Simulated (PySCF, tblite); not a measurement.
# C4H10AsOSi radical: geometry, infrared bands and EPR parameters

Aim: predict the infrared bands and EPR parameters of C4H10AsOSi radical (`CC[SiH2][As]CC=O`).

Computed with tblite 0.8.0 and PySCF 2.14.0, with density-fitted response routines of our own, on a single molecule in the gas phase. Atoms are numbered from 0 throughout.

## Step 1: The molecule as given

17 atoms, charge 0, multiplicity 2; geometry from: force field or distance geometry start.

Bonds of the start (Å): C0–C1 1.49, C1–Si2 1.86, Si2–As3 2.31, As3–C4 1.98, C4–C5 1.49, C5–O6 1.24, C0–H7 1.11, C0–H8 1.12, C0–H9 1.13, C1–H10 1.11, C1–H11 1.13, Si2–H12 1.47, Si2–H13 1.49, C4–H14 1.08, C4–H15 1.11, C5–H16 1.09.

## Step 2: Optimising the geometry with GFN2-xTB

What the job is given:

```
{"job": {"kind": "relax", "xc": "GFN2-xTB", "basis": "xTB"}, "charge": 0, "multiplicity": 2}
C     -2.776500     0.081700     0.530600
C     -2.185600    -0.423800    -0.739600
Si    -0.331900    -0.347800    -0.808300
As     0.626300     1.037600     0.766100
C      2.509100     0.521000     1.082300
C      3.226300     0.223400    -0.193600
O      4.418300    -0.100000    -0.104800
H     -2.046100     0.369000     1.309200
H     -3.451100     0.942300     0.281900
H     -3.472700    -0.709100     0.929900
H     -2.632800     0.148500    -1.579700
H     -2.562800    -1.484000    -0.882900
H      0.210200    -1.699000    -0.597400
H      0.108400     0.166600    -2.139700
H      2.580000    -0.358900     1.706200
H      3.034900     1.352100     1.595600
H      2.739000     0.292300    -1.165700
```

Launch:

```
OMP_NUM_THREADS=1 python probes_run.py task.json out
```

One launch serves the whole session: the jobs run in the order shown.

Standard output:

```text
step      E/eV     max force
  0    -591.31472    3.657
  1    -591.51022    4.162
  2    -591.62779    0.930
  3    -591.67458    0.676
  4    -591.73773    0.327
  5    -591.74600    0.242
  6    -591.75515    0.186
  7    -591.76126    0.258
  8    -591.76962    0.262
  9    -591.77426    0.145
 10    -591.77677    0.100
 11    -591.77862    0.126
 12    -591.78146    0.156
 13    -591.78531    0.188
 14    -591.78963    0.166
 15    -591.79323    0.136
 16    -591.79602    0.114
 17    -591.79826    0.126
 18    -591.80026    0.112
 19    -591.80247    0.123
 20    -591.80511    0.134
 21    -591.80812    0.179
 22    -591.81114    0.189
 23    -591.81393    0.158
 24    -591.81671    0.167
 25    -591.81971    0.159
 26    -591.82305    0.240
 27    -591.82667    0.258
 28    -591.83016    0.199
 29    -591.83350    0.137
 30    -591.83685    0.186
 31    -591.84006    0.197
 32    -591.84320    0.150
 33    -591.84647    0.136
 34    -591.84995    0.211
 35    -591.85395    0.302
 36    -591.85874    0.322
 37    -591.86399    0.243
 38    -591.86979    0.213
 39    -591.87668    0.230
 40    -591.88368    0.422
 41    -591.88334    0.674
 42    -591.90005    0.420
 43    -591.91047    0.260
 44    -591.93156    0.323
 45    -591.93910    0.379
 46    -591.96061    0.395
 47    -591.97230    0.470
 48    -591.99075    0.549
 49    -591.97974    1.626
 50    -592.01466    0.226
 51    -592.02454    0.209
 52    -592.05677    1.097
 53    -592.07180    0.350
 54    -592.08230    0.270
 55    -592.09253    0.566
 56    -592.09886    0.228
 57    -592.10665    0.227
 58    -592.11838    0.204
 59    -592.12477    0.164
 60    -592.12969    0.183
 61    -592.13430    0.234
 62    -592.13884    0.171
 63    -592.14297    0.214
 64    -592.14713    0.185
 65    -592.15119    0.176
 66    -592.15669    0.187
 67    -592.16330    0.182
 68    -592.17184    0.201
 69    -592.17774    0.178
 70    -592.18174    0.173
 71    -592.18464    0.156
 72    -592.18767    0.167
 73    -592.19196    0.201
 74    -592.19445    0.196
 75    -592.19794    0.165
 76    -592.20095    0.144
 77    -592.20477    0.155
 78    -592.20905    0.154
 79    -592.21299    0.131
 80    -592.21503    0.084
 81    -592.21576    0.057
 82    -592.21616    0.051
 83    -592.21652    0.045
 84    -592.21692    0.039
 85    -592.21731    0.039
 86    -592.21772    0.046
 87    -592.21810    0.042
 88    -592.21842    0.034
 89    -592.21869    0.033
 90    -592.21894    0.043
 91    -592.21914    0.040
 92    -592.21931    0.031
 93    -592.21948    0.036
 94    -592.21969    0.042
 95    -592.22000    0.041
 96    -592.22039    0.049
 97    -592.22083    0.049
 98    -592.22126    0.045
 99    -592.22175    0.054
100    -592.22247    0.066
101    -592.22361    0.106
102    -592.22504    0.154
103    -592.22636    0.157
104    -592.22744    0.137
105    -592.22824    0.092
106    -592.22888    0.083
107    -592.22945    0.051
108    -592.22987    0.118
109    -592.23034    0.046
110    -592.23084    0.044
111    -592.23149    0.050
112    -592.23197    0.056
113    -592.23252    0.056
114    -592.23308    0.054
115    -592.23375    0.062
116    -592.23442    0.054
117    -592.23504    0.047
118    -592.23549    0.051
119    -592.23590    0.051
120    -592.23642    0.054
121    -592.23704    0.056
122    -592.23764    0.062
123    -592.23821    0.069
124    -592.23874    0.053
125    -592.23919    0.045
126    -592.23953    0.089
127    -592.23992    0.062
128    -592.24034    0.053
129    -592.24087    0.053
130    -592.24106    0.036
131    -592.24119    0.050
132    -592.24133    0.050
133    -592.24140    0.061
134    -592.24154    0.055
135    -592.24164    0.050
136    -592.24174    0.036
137    -592.24183    0.031
138    -592.24191    0.034
139    -592.24199    0.037
140    -592.24210    0.045
141    -592.24222    0.041
142    -592.24234    0.027
143    -592.24244    0.022
144    -592.24250    0.019
145    -592.24255    0.023
146    -592.24258    0.020
147    -592.24262    0.018
148    -592.24267    0.019
149    -592.24273    0.021
150    -592.24280    0.018
151    -592.24284    0.013
152    -592.24288    0.013
153    -592.24291    0.015
154    -592.24294    0.014
155    -592.24297    0.010
156    -592.24298    0.009
```

Step by step: (not every step is listed)

```csv
step,energy from step 0 (eV),largest force (eV/Å)
0,0.0000,3.6568
1,-0.1955,4.1618
2,-0.3131,0.9302
3,-0.3599,0.6759
4,-0.4230,0.3273
5,-0.4313,0.2417
6,-0.4404,0.1865
7,-0.4465,0.2582
8,-0.4549,0.2624
22,-0.4964,0.1888
36,-0.5440,0.3217
50,-0.6999,0.2261
64,-0.8324,0.1849
78,-0.8943,0.1537
92,-0.9046,0.0312
106,-0.9142,0.0832
120,-0.9217,0.0538
134,-0.9268,0.0552
148,-0.9280,0.0188
151,-0.9281,0.0132
152,-0.9282,0.0130
153,-0.9282,0.0148
154,-0.9282,0.0142
155,-0.9283,0.0104
156,-0.9283,0.0090
```

Distances of close pairs at the start and the end, largest changes first:

```csv
bond,before (Å),after (Å),change (Å)
C1–Si2,1.857,1.908,+0.051
C1–H11,1.134,1.089,-0.045
C0–H9,1.127,1.089,-0.038
C5–O6,1.238,1.206,-0.033
C0–C1,1.489,1.522,+0.032
C0–H8,1.121,1.093,-0.028
As3–C4,1.978,2.001,+0.023
Si2–As3,2.306,2.328,+0.023
```

The final coordinates are the input of the step that follows.

## Step 3: Infrared spectrum with GFN2-xTB

What the job is given:

```
{"job": {"kind": "ir", "xc": "GFN2-xTB", "basis": "xTB"}, "charge": 0, "multiplicity": 2}
C     -2.730262     0.030003     0.531634
C     -2.045717    -0.277665    -0.792094
Si    -0.155632    -0.479827    -0.628834
As     0.665333     1.265049     0.676247
C      2.457138     0.466420     1.069376
C      3.001731     0.370556    -0.295875
O      3.597372     1.244968    -0.874135
H     -2.557935    -0.769754     1.249797
H     -2.341671     0.960705     0.954090
H     -3.805358     0.141505     0.401148
H     -2.264090     0.523012    -1.500702
H     -2.470665    -1.187886    -1.213803
H      0.119132    -1.797322    -0.014352
H      0.377721    -0.548059    -2.000929
H      2.361044    -0.504684     1.550661
H      3.028359     1.158170     1.686063
H      2.756502    -0.583161    -0.808199
```

Standard output:

```text
mode    cm-1     km/mol
  1      18.0      0.56
  2      40.2      5.92
  3      53.7      0.37
  4      98.6      1.87
  5     106.0      0.51
  6     163.3      1.18
  7     226.2      1.12
  8     242.3      6.10
  9     286.3      0.98
 10     368.0      1.94
 11     406.7     39.52
 12     495.8     18.45
 13     532.9     50.72
 14     584.4      8.95
 15     658.1    148.29
 16     711.8    159.93
 17     746.6    231.52
 18     797.9    245.14
 19     817.1     14.55
 20     905.8      3.85
 21     976.0     22.42
 22    1009.0     10.46
 23    1017.2      7.58
 24    1080.4      0.52
 25    1083.5     96.69
 26    1119.8      9.44
 27    1241.9      3.21
 28    1286.9      2.63
 29    1380.2     10.71
 30    1413.6      0.82
 31    1419.7      3.99
 32    1484.0      0.69
 33    1495.7      2.80
 34    1508.5      4.37
 35    1735.5    534.64
 36    2107.6    338.02
 37    2157.7    259.23
 38    2717.8    140.01
 39    2954.0     34.91
 40    2971.3     50.60
 41    2976.1     19.25
 42    2992.6     18.38
 43    2995.9     40.38
 44    3014.5     49.21
 45    3022.8     30.00
```

The strongest bands and the atoms that carry them (share of the mass-weighted mode):

```csv
cm⁻¹,km/mol,atoms
658,148.3,"H13 38 %, H12 27 %, C1 16 %"
712,159.9,"C1 29 %, Si2 25 %, H10 15 %, H13 11 %"
747,231.5,"H11 22 %, C1 16 %, H10 16 %, H12 14 %"
798,245.1,"H13 47 %, H12 46 %"
1736,534.6,"C5 60 %, O6 38 %"
2108,338.0,H12 95 %
2158,259.2,H13 95 %
2718,140.0,H16 94 %
```

## Step 4: EPR parameters: B3LYP/def2-TZVP-core+pcH-1

Settings changed since step 3:

```diff
@@ -1,2 +1,2 @@
-{"job": {"kind": "ir", "xc": "GFN2-xTB", "basis": "xTB"}, "charge": 0, "multiplicity": 2}
+{"job": {"kind": "epr", "basis": "pcH-1"}, "charge": 0, "multiplicity": 2}
 C     -2.730262     0.030003     0.531634
```

With the program's defaults for keys left out, this is: UKS B3LYP, def2-TZVP-core on As, pcH-1 on C H O Si, non-relativistic, mean-field spin-orbit, GIAO.

Standard output:

```text
UKS, coarse grid
  cycle   1  E = -2758.89924375  |g| = 1.50e+00
  cycle   2  E = -2757.46477828  |g| = 1.85e+00
  cycle   3  E = -2758.51833632  |g| = 1.15e+00
  cycle   4  E = -2759.07012567  |g| = 2.81e-01
  cycle   5  E = -2759.08879709  |g| = 1.70e-01
  cycle   6  E = -2759.10521580  |g| = 3.69e-02
  cycle   7  E = -2759.10560560  |g| = 1.58e-02
  cycle   8  E = -2759.10569038  |g| = 5.45e-03
  cycle   9  E = -2759.10570636  |g| = 1.59e-03
  cycle  10  E = -2759.10570730  |g| = 5.93e-04
UKS, final grid
  cycle   1  E = -2759.10573022  |g| = 6.56e-04
  cycle   2  E = -2759.10573003  |g| = 1.01e-03
  cycle   3  E = -2759.10573043  |g| = 1.86e-04
  cycle   4  E = -2759.10573045  |g| = 5.30e-05
  cycle   5  E = -2759.10573045  |g| = 2.63e-05
E = -2759.10573045 Eh   <S^2> = 0.7534 (exact 0.7500)
g shifts (ppm)      1          2          3
  rmc          -184       -184       -184
  gc            -25         42         38
  oz_so         754      29373      95354
  total         546      29232      95209
hyperfine (MHz)  atom isotope    a_iso     a_fc   dipolar eigenvalues
    0   13C       3.01       3.01     -0.68     -0.49      1.18
    1   13C       1.04       1.04     -0.54     -0.35      0.89
    2  29Si      27.13      27.07     -1.64     -0.37      2.01
    3  75As      -5.73      11.53   -273.24   -261.92    535.16
    4   13C      -7.99      -8.78     -2.01     -1.47      3.48
    5   13C      20.39      20.55     -3.41     -0.47      3.88
    6   17O      -4.22      -4.20    -14.07      6.66      7.41
    7    1H       0.07       0.07     -1.59     -1.26      2.85
    8    1H       2.10       2.04     -2.84     -2.20      5.04
    9    1H       1.29       1.28     -0.87     -0.76      1.63
   10    1H       0.03      -0.02     -1.37     -1.00      2.37
   11    1H      -1.32      -1.33     -0.89     -0.82      1.71
   12    1H      28.75      28.75     -2.01     -1.41      3.42
   13    1H      50.59      50.60     -2.22     -0.90      3.12
   14    1H      42.16      42.04     -3.20     -2.02      5.22
   15    1H       0.03      -0.21     -3.07     -1.55      4.62
   16    1H       0.09       0.06     -2.26     -1.48      3.74
```

It took 4.5 min on 1 thread of Arm Neoverse V1, shared host; peak memory 1.5 GiB.

Principal g values 2.00287, 2.03155, 2.09753; g(iso) = 2.04398, against 2.00232 for a free electron.

Hyperfine couplings; where a row names several nuclei, a(iso) is their mean (it holds for fast rotation or exchange) and the dipolar term the largest among them:

```csv
nuclei,isotope,a(iso) (MHz),"a(iso) (G, at g = 2.0023)",largest dipolar term (MHz)
"H12, H13",1H,39.7,14.2,3.4
Si2,29Si,27.1,9.7,2.0
"H14, H15",1H,21.1,7.5,5.2
C5,13C,20.4,7.3,3.9
C4,13C,-8.0,-2.9,3.5
As3,75As,-5.7,-2.0,535.2
O6,17O,-4.2,-1.5,-14.1
C0,13C,3.0,1.1,1.2
"H7, H8, H9",1H,1.2,0.4,5.0
C1,13C,1.0,0.4,0.9
"H10, H11",1H,-0.6,-0.2,2.4
H16,1H,0.1,0.0,3.7
```

Mulliken spin populations:

C0 0.00; C1 0.00; Si2 -0.03; As3 0.97; C4 -0.03; C5 -0.01; O6 0.04; H7 0.00; H8 0.00; H9 0.00; H10 0.00; H11 0.00; H12 0.02; H13 0.03; H14 0.02; H15 0.00; H16 0.00

In first order the couplings over 0.8 MHz of 1H, 75As give 144 distinct lines over 50.7 G, if the averaged nuclei exchange fast; the same motion can average rows kept apart here too.

The fields below are evaluated on a grid from the run's orbitals.

ELF in a plane through or near 8 of the atoms.

Ten even steps from '0' (0.00) to '9' (1.00):
```
0000000000000000000000000000
0000000000000000000000000000
0000000000000000000000000000
0000000000002210000000000000
0000036410025640000000000000
0000399961147871024310000000
0000499985457871057534651000
0000058736843661057349997000
0000003516743662034719998000
0000015986447874248659996000
0001255443037221972641110000
0001355376013282957451000000
0001223898016221865883000000
0000000475029996225884000000
0000000031069998001452000000
0000000000069998000000000000
0000000000039996000000000000
0000000000003541000000000000
0000000000000000000000000000
0000000000000000000000000000
```
The map spans 12.7 Å across and 9.4 Å up, centred on the molecule. Atoms in the plane (x, y in Å): C0 (2.7, 0.8), C1 (2.1, -0.6), Si2 (0.2, -0.7), C4 (-2.6, 0.9), C5 (-3.0, -0.4), H9 (3.7, 0.8), H13 (-0.2, -2.1), H15 (-3.2, 1.7).

On the surface of density 0.002 e/bohr³ the electrostatic potential runs from -1.67 V near O6 to 1.12 V near H14.

The spin density lies nearest to As3 77 %.

## Step 5: Results

| quantity | value |
| --- | --- |
| strongest single infrared mode (GFN2-xTB) | 1736 cm⁻¹, 535 km/mol |
| zero-point energy (GFN2-xTB) | 79.2 kcal/mol |
| g(iso) (B3LYP) | 2.04398 |
| ⟨S²⟩ | 0.753 (exact 0.75) |
| largest a(iso) (averaged by class) | 1H on H12, H13, 39.7 MHz |
| potential on the surface of density 0.002 e/bohr³, 1st and 99th percentile | -1.67 V and 1.12 V |

What this shows: Relaxing lowered the energy by 0.928 eV in 156 steps; the close pair that moved most is C1–Si2, from 1.857 to 1.908 Å. No mode is imaginary among the 45: a minimum at this level. The strongest single mode, at 1736 cm⁻¹, moves mainly C5 and O6. Unscaled tight-binding wavenumbers are off by several per cent, some by more. Its intensities can rank the bands wrongly. As3 carries the largest spin population, 0.97 e. The isotropic g lies 41.7 ppt above the free-electron value. The hyperfine terms hold no scalar relativity, which the heavier nuclei need.
